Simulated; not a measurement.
# Cs3C: from a guess to a relaxed structure

Method: DFT PBE, scalar-relativistic, plane waves, PAW.

### Step 1. The starting structure

Symmetry: R-3m, No. 166, trigonal system. Conventional cell: a = 7.028 Å, b = 7.028 Å, c = 19.467 Å, α = 90.00°, β = 90.00°, γ = 120.00°. Cs (site symmetry 2/m) has 4 Cs at 3.51 Å and 2 C at 3.51 Å as nearest neighbours. C (site symmetry -3m) is surrounded by 6 Cs at 3.51 Å.

Structure file:

```
CELL_PARAMETERS angstrom
3.51400 2.02881 6.48894
-3.51400 2.02881 6.48894
0.00000 -4.05762 6.48894
ATOMIC_POSITIONS crystal
Cs 0.50000 0.50000 0.00000
Cs 0.00000 0.50000 0.50000
Cs 0.50000 0.00000 0.50000
C 0.00000 0.00000 0.00000
```

Recipe of the guess: random cell by space group and Wyckoff sites (R-3m, No. 166). Lengths come from tabulated atomic sizes and are only a guess.

### Step 2. Probe: one point on a coarse mesh

Contents of input.yaml:

```yaml
crystal:
  lattice:
    - [3.51400266, 2.02881038, 6.4889439]
    - [-3.51400266, 2.02881038, 6.4889439]
    - [0.0, -4.05762076, 6.4889439]
  atoms:
    - { symbol: Cs, position: [0.5, 0.5, 0.0] }
    - { symbol: Cs, position: [0.0, 0.5, 0.5] }
    - { symbol: Cs, position: [0.5, 0.0, 0.5] }
    - { symbol: C, position: [0.0, 0.0, 0.0] }
basis:
  ecutwfc: 420
kpoints:
  mp_grid: { grid: [3, 3, 3] }
hamiltonian:
  xc: pbe
scf:
  occupations: { method: gaussian, width: 0.1 }
  lower_state_search: "off"
output:
  forces: true
  stress: true
  eigenvalues: true
```

Launch:

```
dft run input.yaml --threads 1 --pin off --max-ram 2560MiB --backend cpu --events-out ev --progress --plain --runs-dir out
```

Q: Estimate wall time and peak memory on 1 thread of Intel Xeon at 2.70GHz, shared host.

About 5.2 s, with a peak of 0.49 GiB.
